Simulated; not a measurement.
# NaBi2BP2: one candidate of a structure search

Where does this trial cell of NaBi2BP2 go when cell and atoms are let free?

Computed with an electronic-structure code (DFT PBE, scalar-relativistic, plane waves, PAW, unless a step's input says otherwise).

1 further run of the same task is left out (it didn't finish).

## Step 1: The starting structure

It takes space group P-4m2 (No. 115, tetragonal). The conventional cell has a = 4.227 Å, b = 4.227 Å, c = 5.977 Å, α = 90.00°, β = 90.00°, γ = 90.00°. Around Na (site symmetry -4m2) lie 4 P at 2.59 Å. Around B (site symmetry -4m2) lie 4 P at 2.59 Å. Around Bi (site symmetry -4m2) lie 4 P at 2.59 Å. P (site symmetry 2mm) has 2 B at 2.59 Å and 4 Bi at 2.59 Å and 2 Na at 2.59 Å as nearest neighbours.

As a file:

```xyz
6
Lattice="4.2265 0.0000 0.0000 0.0000 4.2265 0.0000 0.0000 0.0000 5.9772" Properties=species:S:1:pos:R:3 pbc="T T T"
Na    0.0000    0.0000    2.9886
B     0.0000    0.0000    0.0000
Bi    2.1133    2.1133    2.9886
Bi    2.1133    2.1133    0.0000
P     2.1133    0.0000    4.4829
P     0.0000    2.1133    1.4943
```

The cell is invented: ordered mixture on the cation sites of antifluorite (P-4m2, No. 115). Lengths come from tabulated atomic sizes and are only a guess.

## Step 2: Probe: one point on a coarse mesh

Contents of input.yaml:

```yaml
crystal:
  lattice:
    - [4.22654648, 0.0, 0.0]
    - [0.0, 4.22654648, 0.0]
    - [0.0, 0.0, 5.97723935]
  atoms:
    - { symbol: Na, position: [0.0, 0.0, 0.5] }
    - { symbol: B, position: [0.0, 0.0, 0.0] }
    - { symbol: Bi, position: [0.5, 0.5, 0.5] }
    - { symbol: Bi, position: [0.5, 0.5, 0.0] }
    - { symbol: P, position: [0.5, 0.0, 0.75] }
    - { symbol: P, position: [0.0, 0.5, 0.25] }
basis:
  ecutwfc: 420
kpoints:
  mp_grid: { grid: [4, 4, 4] }
hamiltonian:
  xc: pbe
scf:
  occupations: { method: gaussian, width: 0.1 }
  lower_state_search: "off"
output:
  forces: true
  stress: true
  eigenvalues: true
```

The run is started by

```console
dft run input.yaml --threads 1 --pin off --max-ram 2560MiB --backend cpu --events-out ev --progress --plain --runs-dir out
```

What it wrote, cut to the lines that bear on the results:

```text
Warning: RAYON_NUM_THREADS=1 ignored (pool sized by the plan → 1); use --threads N
[...]
Pseudopotentials: kind: paw
Pseudopotential: Na, paw, valence charge 9, recommended cutoff 420 eV (normal), Na.paw
Pseudopotential: B, paw, valence charge 3, recommended cutoff 420 eV (normal), B.paw
Pseudopotential: Bi, paw, valence charge 15, recommended cutoff 420 eV (normal), Bi.paw
Pseudopotential: P, paw, valence charge 5, recommended cutoff 420 eV (normal), P.paw
Functional definition: PBE
[...]
Crystal: 6 atoms, lattice volume = 106.776 Å³
Basis set: ecut = 420 eV, 2071 PW (Γ), exchange–correlation on 60×60×80 points (8 copies of the dense FFT grid, shifted against one another)
Bands: 32, of which v1, the nominal top of the filled ones, is band 26 counted from 1 (25 counted from 0)
Symmetry: 8 space group operations
Space group: P-4m2 (ITA 115), of the structure as read, at distance tolerance 4.7e-5 Å
k-points: 18 of 64 (time reversal used)
[...]
SCF iter   1: F=—  HF=-27938.763403 eV  |F-HF|=—  |Δ(HF+E_count)|=         —  Δρ=4.27e-3  dr2=4.90e-2  ethr=1.77e-3  ⟨swp⟩=8.7  Hψ=2985  notcnv=0
[...]
SCF iter   7: F=-27938.750563 eV  HF=-27938.750563 eV  |F-HF|=4.18e-10  |Δ(HF+E_count)|=   1.65e-7  Δρ=2.99e-6  dr2=1.04e-8  ethr=1.92e-10  ⟨swp⟩=10.5  Hψ=2952  notcnv=0
[...]
SCF converged after 7 iterations
Free energy (F): -27938.750563 eV
[...]
E sigma→0 (E₀):  -27938.746482 eV
Entropy (-TS):   -0.008163 eV (-1.361 meV/atom)
Fermi energy:    12.019990 eV
[...]
--- Forces (eV/Å), atoms counted from 1 ---
  atom   1  Na     0.00000000     0.00000000     0.00000000
  atom   2  B      0.00000000     0.00000000    -0.00000000
  atom   3  Bi     0.00000000     0.00000000     0.00000000
  atom   4  Bi    -0.00000000    -0.00000000     0.00000000
  atom   5  P     -0.00000000     0.00000000     1.79578407
  atom   6  P     -0.00000000     0.00000000    -1.79578407
[...]
--- Stress (GPa, compression-positive) ---
       30.433692       0.000000       0.000000
        0.000000      30.433692      -0.000000
        0.000000      -0.000000      34.279920
  P = ⅓ Tr σ = 31.7158 GPa (317.158 kbar)
--- Band table (eV; the first three rows and the last of 18) ---
[...]
```

It took 6.9 s on 1 thread of Intel Xeon at 2.70GHz, shared host; peak memory 0.37 GiB.

Read-out: pressure 31.7 GPa, largest force 1.80 eV/Å, gap on this mesh none (metal). A guess like this is first relaxed loosely on the coarse mesh.

## Step 3: Coarse relaxation

input.yaml: that of step 2 with these lines changed.

```diff
@@ -25 +25,6 @@
   eigenvalues: true
+relax:
+  adjacent_minimum: "off"
+  f_tol: 0.04
+  max_steps: 70
+  cell: { stress_tol: 0.4 }
```

The run is started by

```console
dft run input.yaml --threads 1 --pin off --max-ram 2560MiB --backend cpu --events-out ev --progress --plain --runs-dir out
```

What it wrote:

```text
Warning: RAYON_NUM_THREADS=1 ignored (pool sized by the plan → 1); use --threads N
Engine: dft, x86_64-unknown-linux-gnu
[... 6 set-up lines as earlier in the session ...]
  parameter kappa = 0.804
  parameter beta = 0.06672455060314922
  exchange = pbe_x(kappa = kappa, mu = beta*pi^2/3)
  correlation = pbe_c(beta = beta)
Crystal: 6 atoms, lattice volume = 106.776 Å³
Basis set: ecut = 420 eV, 2071 PW (Γ), exchange–correlation on 60×60×80 points (8 copies of the dense FFT grid, shifted against one another)
Bands: 32, of which v1, the nominal top of the filled ones, is band 26 counted from 1 (25 counted from 0)
[... 2 set-up lines as earlier in the session ...]
k-points: 18 of 64 (time reversal used)
Non-local potential: Na, projectors of the file, l = 0: 3, l = 1: 2, l = 2: 1
Non-local potential: B, projectors of the file, l = 0: 2, l = 1: 2, l = 2: 1
Non-local potential: Bi, projectors of the file, l = 0: 2, l = 1: 2, l = 2: 2, l = 3: 2
Non-local potential: P, projectors of the file, l = 0: 2, l = 1: 2, l = 2: 2
PAW form: soft (Blöchl's): semilocal exchange-correlation on the pseudo side does not see the compensation charge
PAW one-centre angular grid: Na, 110 points (default); XC on 64 Gauss nodes
PAW one-centre angular grid: B, 110 points (default); XC on 64 Gauss nodes
PAW one-centre angular grid: Bi, 590 points (default); XC on 64 Gauss nodes
PAW one-centre angular grid: P, 110 points (default); XC on 64 Gauss nodes
Initial density: superposition of atomic densities (neutral atoms: chi_scale 0, normalization atom), corrected by the library's trained network
Initial wavefunctions: pseudopotential atomic-orbital guess
Functional: x = pbe(κ = 0.804, μ = 0.2195149727645171), c = pbe(β = 0.06672455060314922)
SCF iter   1: F=—  HF=-27938.763402 eV  |F-HF|=—  |Δ(HF+E_count)|=         —  Δρ=4.27e-3  dr2=4.90e-2  ethr=1.77e-3  ⟨swp⟩=8.7  Hψ=2985  notcnv=0
preconditioner: auto → Resta (q_TF=auto, 2.420 Å⁻¹)  ε∞=3.1  [insulator: Δε(μ)=0.147 eV  Ē_g=17.421 eV  σ=0.100 eV  W_gap=0.68  n_scr=28 (ndim 8)  ℏωp=25.4 eV  f_vac=0.000  D(μ)=1.47/eV (n_scr^D=6)  ε∞_Penn≈3.1]
SCF iter   2: F=—  HF=-27938.752029 eV  |F-HF|=—  |Δ(HF+E_count)|=   1.14e-2  Δρ=2.24e-3  dr2=1.00e-2  ethr=9.43e-5  ⟨swp⟩=2.0  Hψ=809  notcnv=0  defer=2
SCF iter   3: F=—  HF=-27938.750528 eV  |F-HF|=—  |Δ(HF+E_count)|=   1.50e-3  Δρ=6.38e-4  dr2=5.31e-4  ethr=1.93e-5  ⟨swp⟩=2.0  Hψ=702  notcnv=0  defer=2
SCF iter   4: F=—  HF=-27938.750577 eV  |F-HF|=—  |Δ(HF+E_count)|=   4.87e-5  Δρ=2.04e-4  dr2=5.07e-5  ethr=1.02e-6  ⟨swp⟩=2.0  Hψ=1026  notcnv=0  defer=2
SCF iter   5: F=—  HF=-27938.750559 eV  |F-HF|=—  |Δ(HF+E_count)|=   1.80e-5  Δρ=5.83e-5  dr2=5.78e-6  ethr=9.74e-8  ⟨swp⟩=2.0  Hψ=1019  notcnv=0  defer=2
SCF iter   6: F=—  HF=-27938.750563 eV  |F-HF|=—  |Δ(HF+E_count)|=   4.44e-6  Δρ=1.19e-5  dr2=1.60e-7  ethr=1.11e-8  ⟨swp⟩=2.1  Hψ=772  notcnv=0  defer=2
SCF iter   7: F=-27938.750563 eV  HF=-27938.750563 eV  |F-HF|=4.22e-10  |Δ(HF+E_count)|=   1.65e-7  Δρ=2.99e-6  dr2=1.04e-8  ethr=1.92e-10  ⟨swp⟩=10.5  Hψ=2955  notcnv=0
SCF 1 converged in 7 iterations: F = -27938.750563 eV  dr2 = 1.04e-8
relax step   1: F+E_penalty+E_count = -27938.75056346 eV  Δ(F+E_penalty+E_count) = +0.000e0 eV  max|allowed force component| = 1.796e0 eV/Å  Δτ_max = 0.0000 Å  P = +31.716 GPa  Ω = 106.776 Å³  (7 SCF iters, dr2 threshold 1.00e-7 eV, accepted)
Crystal: 6 atoms, lattice volume = 121.581 Å³
Basis set: ecut = 420 eV, 2405 PW (Γ), exchange–correlation on 60×60×80 points (8 copies of the dense FFT grid, shifted against one another)
Initial density: handed on by an earlier stage of this run
Initial wavefunctions: those handed on with the density
iter 1 solved again at ethr=2.65e-4 eV; its pass at ethr=3.10e-3 eV (dr2=1.38e-1 eV) is discarded
SCF iter   1: F=—  HF=-27941.005307 eV  |F-HF|=—  |Δ(HF+E_count)|=         —  Δρ=6.53e-3  dr2=1.43e-1  ethr=2.65e-4  ⟨swp⟩=1.9  Hψ=3718  notcnv=0
preconditioner: auto → LDOS  [metal: Δε(μ)=0.110 eV  Ē_g=17.062 eV  σ=0.100 eV  W_gap=0.50  n_scr=28 (ndim 8)  ℏωp=23.8 eV  f_vac=0.011  D(μ)=2.94/eV (n_scr^D=20)  β→1.0]
SCF iter   2: F=—  HF=-27940.968027 eV  |F-HF|=—  |Δ(HF+E_count)|=   3.73e-2  Δρ=2.51e-3  dr2=1.19e-2  ethr=2.65e-4  ⟨swp⟩=2.1  Hψ=858  notcnv=0
preconditioner: auto → Resta (q_TF=auto, 2.368 Å⁻¹)  ε∞=5.3  [insulator: Δε(μ)=0.115 eV  Ē_g=7.924 eV  σ=0.100 eV  W_gap=0.50  n_scr=28 (ndim 8)  ℏωp=16.5 eV  f_vac=0.005  D(μ)=2.82/eV (n_scr^D=20)  ε∞_Penn≈5.3  β→0.5]
SCF iter   3: F=—  HF=-27940.965426 eV  |F-HF|=—  |Δ(HF+E_count)|=   2.60e-3  Δρ=6.47e-4  dr2=6.21e-4  ethr=2.29e-5  ⟨swp⟩=2.1  Hψ=1046  notcnv=0
SCF iter   4: F=—  HF=-27940.965460 eV  |F-HF|=—  |Δ(HF+E_count)|=   3.39e-5  Δρ=2.75e-4  dr2=1.64e-4  ethr=1.19e-6  ⟨swp⟩=2.1  Hψ=981  notcnv=0
SCF iter   5: F=—  HF=-27940.965585 eV  |F-HF|=—  |Δ(HF+E_count)|=   1.25e-4  Δρ=1.07e-4  dr2=3.32e-5  ethr=3.15e-7  ⟨swp⟩=1.9  Hψ=696  notcnv=0
SCF iter   6: F=—  HF=-27940.965589 eV  |F-HF|=—  |Δ(HF+E_count)|=   4.22e-6  Δρ=3.85e-5  dr2=2.89e-6  ethr=6.39e-8  ⟨swp⟩=2.0  Hψ=712  notcnv=0
SCF iter   7: F=-27940.965591 eV  HF=-27940.965591 eV  |F-HF|=2.18e-7  |Δ(HF+E_count)|=   1.58e-6  Δρ=1.28e-5  dr2=2.07e-7  ethr=1.15e-9  ⟨swp⟩=8.0  Hψ=2745  notcnv=0
SCF 2 converged in 7 iterations: F = -27940.965591 eV  dr2 = 2.07e-7
relax step   2: F+E_penalty+E_count = -27940.96559125 eV  Δ(F+E_penalty+E_count) = -2.215e0 eV  max|allowed force component| = 8.168e-1 eV/Å  Δτ_max = 0.0589 Å  P = +14.633 GPa  Ω = 121.581 Å³  energy of the carried Pulay correction = -4.683e-3 eV  (7 SCF iters, dr2 threshold 6.00e-7 eV, accepted)
Crystal: 6 atoms, lattice volume = 135.847 Å³
Basis set: ecut = 420 eV, 2669 PW (Γ), exchange–correlation on 60×60×80 points (8 copies of the dense FFT grid, shifted against one another)
iter 1 solved again at ethr=2.04e-4 eV; its pass at ethr=3.10e-3 eV (dr2=1.06e-1 eV) is discarded
SCF iter   1: F=—  HF=-27941.923671 eV  |F-HF|=—  |Δ(HF+E_count)|=         —  Δρ=4.92e-3  dr2=1.08e-1  ethr=2.04e-4  ⟨swp⟩=1.7  Hψ=3673  notcnv=0
preconditioner: auto → LDOS  [metal: Δε(μ)=0.054 eV  Ē_g=7.547 eV  σ=0.100 eV  W_gap=0.28  n_scr=28 (ndim 8)  ℏωp=15.6 eV  f_vac=0.022  D(μ)=2.23/eV (n_scr^D=14)  β→1.0]
SCF iter   2: F=—  HF=-27941.899088 eV  |F-HF|=—  |Δ(HF+E_count)|=   2.46e-2  Δρ=2.75e-3  dr2=1.94e-2  ethr=2.04e-4  ⟨swp⟩=2.3  Hψ=1143  notcnv=0
SCF iter   3: F=—  HF=-27941.894442 eV  |F-HF|=—  |Δ(HF+E_count)|=   4.65e-3  Δρ=5.91e-4  dr2=1.06e-3  ethr=3.72e-5  ⟨swp⟩=2.1  Hψ=1068  notcnv=0
SCF iter   4: F=—  HF=-27941.894161 eV  |F-HF|=—  |Δ(HF+E_count)|=   2.81e-4  Δρ=1.22e-4  dr2=2.63e-5  ethr=2.04e-6  ⟨swp⟩=2.8  Hψ=892  notcnv=0
SCF iter   5: F=—  HF=-27941.894507 eV  |F-HF|=—  |Δ(HF+E_count)|=   3.47e-4  Δρ=3.20e-5  dr2=1.49e-6  ethr=5.06e-8  ⟨swp⟩=2.6  Hψ=902  notcnv=0
SCF iter   6: F=-27941.894508 eV  HF=-27941.894508 eV  |F-HF|=2.45e-8  |Δ(HF+E_count)|=   1.00e-6  Δρ=1.00e-5  dr2=9.28e-8  ethr=1.15e-9  ⟨swp⟩=8.4  Hψ=2776  notcnv=0
SCF 3 converged in 6 iterations: F = -27941.894508 eV  dr2 = 9.28e-8
relax step   3: F+E_penalty+E_count = -27941.89450839 eV  Δ(F+E_penalty+E_count) = -9.289e-1 eV  max|allowed force component| = 3.700e-1 eV/Å  Δτ_max = 0.0524 Å  P = +5.303 GPa  Ω = 135.847 Å³  energy of the carried Pulay correction = -8.659e-3 eV  (6 SCF iters, dr2 threshold 6.00e-7 eV, accepted)
[... 12 lines left out ...]
relax step   4: F+E_penalty+E_count = -27942.10960991 eV  Δ(F+E_penalty+E_count) = -2.151e-1 eV  max|allowed force component| = 1.752e-1 eV/Å  Δτ_max = 0.0464 Å  P = +0.801 GPa  Ω = 145.982 Å³  energy of the carried Pulay correction = -1.122e-2 eV  (6 SCF iters, dr2 threshold 6.00e-7 eV, accepted)
[... 10 lines left out ...]
relax step   5: F+E_penalty+E_count = -27942.12207621 eV  Δ(F+E_penalty+E_count) = -1.247e-2 eV  max|allowed force component| = 1.072e-1 eV/Å  Δτ_max = 0.0193 Å  P = +0.073 GPa  Ω = 147.871 Å³  energy of the carried Pulay correction = -1.167e-2 eV  (5 SCF iters, dr2 threshold 6.00e-7 eV, accepted)
[... 10 lines left out ...]
relax step   6: F+E_penalty+E_count = -27942.12666315 eV  Δ(F+E_penalty+E_count) = -4.587e-3 eV  max|allowed force component| = 3.628e-3 eV/Å  Δτ_max = 0.0360 Å  P = +0.003 GPa  Ω = 147.974 Å³  energy of the carried Pulay correction = -1.169e-2 eV  (5 SCF iters, dr2 threshold 6.00e-7 eV, accepted)
[... 12 lines left out ...]
relax step   7: F+E_penalty+E_count = -27942.18518762 eV  Δ(F+E_penalty+E_count) = -5.852e-2 eV  max|allowed force component| = 1.525e-3 eV/Å  Δτ_max = 0.0000 Å  P = +0.638 GPa  Ω = 147.974 Å³  stress off target by 7.71e-1 GPa  SCF on the basis re-selected at this cell (its energy is not comparable with the rows above)  (7 SCF iters)
[... 11 lines left out ...]
relax step   8: F+E_penalty+E_count = -27942.19008950 eV  Δ(F+E_penalty+E_count) = -4.902e-3 eV  max|allowed force component| = 1.205e-3 eV/Å  Δτ_max = 0.0014 Å  P = +0.101 GPa  Ω = 149.780 Å³  energy of the carried Pulay correction = -3.447e-4 eV  (5 SCF iters, dr2 threshold 6.00e-7 eV, accepted)
iter 1 solved again at ethr=3.79e-7 eV; its pass at ethr=3.10e-3 eV (dr2=1.97e-4 eV) is discarded
SCF iter   1: F=—  HF=-27942.189917 eV  |F-HF|=—  |Δ(HF+E_count)|=         —  Δρ=1.30e-4  dr2=6.59e-7  ethr=3.79e-7  ⟨swp⟩=4.5  Hψ=4434  notcnv=0
preconditioner: auto → LDOS  [metal: Δε(μ)=0.029 eV  Ē_g=7.220 eV  σ=0.100 eV  W_gap=0.16  n_scr=28 (ndim 8)  ℏωp=14.9 eV  f_vac=0.026  D(μ)=2.03/eV (n_scr^D=6)  β→1.0]
SCF iter   2: F=—  HF=-27942.190441 eV  |F-HF|=—  |Δ(HF+E_count)|=   5.24e-4  Δρ=5.28e-6  dr2=7.94e-8  ethr=1.27e-9  ⟨swp⟩=2.7  Hψ=1108  notcnv=0
SCF iter   3: F=—  HF=-27942.190441 eV  |F-HF|=—  |Δ(HF+E_count)|=   3.67e-9  Δρ=2.86e-6  dr2=3.40e-8  ethr=1.53e-10  ⟨swp⟩=2.1  Hψ=1033  notcnv=0
SCF iter   4: F=-27942.190441 eV  HF=-27942.190441 eV  |F-HF|=3.71e-9  |Δ(HF+E_count)|=   4.82e-9  Δρ=1.03e-6  dr2=2.56e-9  ethr=7.38e-12  ⟨swp⟩=6.8  Hψ=2924  notcnv=0
SCF 9 converged in 4 iterations: F = -27942.190441 eV  dr2 = 2.56e-9
relax step   9: F+E_penalty+E_count = -27942.19044060 eV  Δ(F+E_penalty+E_count) = -3.511e-4 eV  max|allowed force component| = 1.243e-3 eV/Å  Δτ_max = 0.0000 Å  P = +0.098 GPa  Ω = 149.780 Å³  stress off target by 1.32e-1 GPa  SCF on the basis re-selected at this cell (its energy is not comparable with the rows above)  (4 SCF iters)
basis re-selected at this cell: Δ(F+E_penalty+E_count) = -3.511e-4 eV, ΔP = -0.002 GPa vs the last step (what re-selecting the basis moved, of the pressure what is left beyond the Pulay correction that the steps carried, after the strain that the cell walked since its last selection, with what the two solves' SCF thresholds leave and, on support functions, any second-order correction that the steps lacked; it is no measure of the basis error at this ecutwfc). This SCF's stress stands 1.32e-1 GPa from its target on what of the cell is left free (relax.cell.stress_tol is 4.00e-1 GPa) and its largest allowed force component is 1.24e-3 eV/Å (relax.f_tol is 4.00e-2 eV/Å): within both
SCF converged after 4 iterations
Free energy (F): -27942.190441 eV
Harris-Foulkes:  -27942.190441 eV  (|F-HF|=3.71e-9)
Internal energy: -27942.180289 eV  (E = F + TS)
E sigma→0 (E₀):  -27942.185365 eV
Entropy (-TS):   -0.010152 eV (-1.692 meV/atom)
Fermi energy:    7.384401 eV
--- Per-component energies (eV) ---
  E_band       = -457.584294
  E_kinetic    = 894.959389
  E_local      = -4942.442355  (includes V_loc(G=0)·N_el)
  E_nonlocal   = 1319.319174
  E_hartree    = 1694.833819
  E_xc         = -490.371906
  E_vxc        = -489.996770  (∫ρ·V_xc dr)
  E_paw        = -22806.145196  (= ΣΔE_a)
  E_vpaw       = -629.092269  (= ΣTr[D̂ρ^β])
  E_aug_tail   = -0.000898  (compensation charges beyond the density's cutoff)
  E_ewald      = -3612.332316
  E_smearing   = -0.010152  (= −TS)
  E_closure    = -0.000000  (closes the sum)
  Σ components = -27942.190441   (vs F -27942.190441, Δ=0.00e0)
--- Forces (eV/Å), atoms counted from 1 ---
  atom   1  Na    -0.00000000     0.00000000     0.00000000
  atom   2  B     -0.00000000     0.00000000     0.00000000
  atom   3  Bi     0.00000000     0.00000000     0.00000000
  atom   4  Bi     0.00000000    -0.00000000     0.00000000
  atom   5  P      0.00000000    -0.00000000     0.00124299
  atom   6  P      0.00000000     0.00000000    -0.00124299
  max |Σ_I F_I| component: 2.84e-16 eV/Å
--- Stress (GPa, compression-positive) ---
        0.131864       0.000000       0.000000
        0.000000       0.131864       0.000000
        0.000000       0.000000       0.031670
  P = ⅓ Tr σ = 0.0985 GPa (0.985 kbar)
--- Band table (eV; the first three rows and the last of 18) ---
  k-point 0: bands = ["-44.9232", "-16.8534", "-16.8534", "-16.8320", "-15.8612", "-15.7754", "-15.7754", "-15.7532", "-15.7109", "-15.5127", "-15.5127", "-15.4788", "-15.4622", "-15.4601", "-6.0602", "-2.9409", "-2.8641", "-0.3426", "2.7459", "2.7459", "2.8677", "4.3051", "5.3797", "5.3797", "5.8693", "6.9463", "6.9463", "7.3058", "7.5172", "10.1308", "10.1308", "11.1012"]
  k-point 1: bands = ["-44.9232", "-16.8534", "-16.8534", "-16.8320", "-15.8233", "-15.7693", "-15.7693", "-15.7531", "-15.7108", "-15.5191", "-15.5191", "-15.5172", "-15.4622", "-15.4602", "-5.8854", "-4.0633", "-1.7785", "-0.3913", "2.5760", "2.8749", "2.8749", "4.9205", "4.9205", "4.9846", "5.8155", "7.0816", "7.3705", "7.3705", "7.9195", "9.9096", "9.9096", "10.0113"]
  k-point 2: bands = ["-44.9232", "-16.8534", "-16.8534", "-16.8320", "-15.7719", "-15.7630", "-15.7630", "-15.7530", "-15.7108", "-15.5691", "-15.5259", "-15.5259", "-15.4623", "-15.4603", "-5.5860", "-4.7231", "-1.2216", "-0.4941", "2.3502", "3.0442", "3.0442", "4.5204", "4.5204", "5.6965", "6.0678", "6.9432", "7.7212", "7.7212", "7.9671", "8.5776", "9.6680", "9.6680"]
  k-point 17: bands = ["-44.9232", "-16.8551", "-16.8551", "-16.8315", "-15.7683", "-15.7667", "-15.7667", "-15.7391", "-15.7141", "-15.5669", "-15.5281", "-15.5281", "-15.4645", "-15.4517", "-4.1847", "-3.6829", "-2.9547", "-2.9547", "1.0259", "3.0343", "3.0343", "4.2611", "4.6446", "5.6800", "7.8821", "7.8821", "8.1080", "9.1070", "9.1070", "9.9338", "10.0320", "10.0320"]
--- Relaxed structure (7 steps of the walk, 7 accepted, 2 SCFs on fresh bases) ---
  F+E_penalty+E_count = -27942.19044060 eV   max|allowed force component| = 1.243e-3 eV/Å   (the final SCF, on the basis selected at the relaxed cell)
  cell:  # Å, volume = 149.7803 Å³
    - [4.820934269079263, -1.0920853128780238e-32, 4.032133301873905e-17]
    - [-1.366614675928741e-32, 4.820934269079263, 3.024112514855556e-32]
    - [5.70229759697476e-17, 4.27674092977728e-32, 6.444543939548813]
  atoms:
    - { symbol: Na, position: [-3.0814879110195774e-33, 3.4555325048587983e-34, 0.5] }
    - { symbol: B, position: [-8.951395569076876e-33, -6.193377489477695e-33, 3.8696202363651205e-19] }
    - { symbol: Bi, position: [0.5, 0.5, 0.5] }
    - { symbol: Bi, position: [0.5, 0.5, 3.8696202363650026e-19] }
    - { symbol: P, position: [0.5, -3.277059946915542e-33, 0.7858559170890127] }
    - { symbol: P, position: [1.407427624570557e-18, 0.5, 0.21414408291098713] }
```

Run time: 85 s. Hardware: 1 thread of Intel Xeon at 2.70GHz, shared host; peak memory 0.43 GiB.

The steps of the relaxation:

```csv
step,energy from step 1 (eV/cell),largest force component (eV/Å),pressure (GPa),volume (Å³)
1,0.0000,1.7958,31.72,106.78
2,-2.2150,0.8168,14.63,121.58
3,-3.1439,0.3700,5.30,135.85
4,-3.3590,0.1752,0.80,145.98
5,-3.3715,0.1072,0.07,147.87
6,-3.3761,0.0036,0.00,147.97
7,-3.4346,0.0015,0.64,147.97
8,-3.4395,0.0012,0.10,149.78
9,-3.4399,0.0012,0.10,149.78
```

Step 1 is the start. Steps 7, 9 each repeat the geometry before them on a plane-wave basis chosen anew, so the energy can jump there without any move.

|  | before | after | change |
| --- | --- | --- | --- |
| a (Å) | 4.227 | 4.821 | +14.1 % |
| b (Å) | 4.227 | 4.821 | +14.1 % |
| c (Å) | 5.977 | 6.445 | +7.8 % |
| volume (Å³/atom) | 17.80 | 24.96 | +40.3 % |
| shortest distance (Å) | 2.588 | 2.778 | +7.3 % |
| space group (0.01 Å) | P-4m2 | P-4m2 | same |

The run keeps the 8 symmetry operations of the start, so it could not have lowered the symmetry.

(Continued in part 2 of 2.)
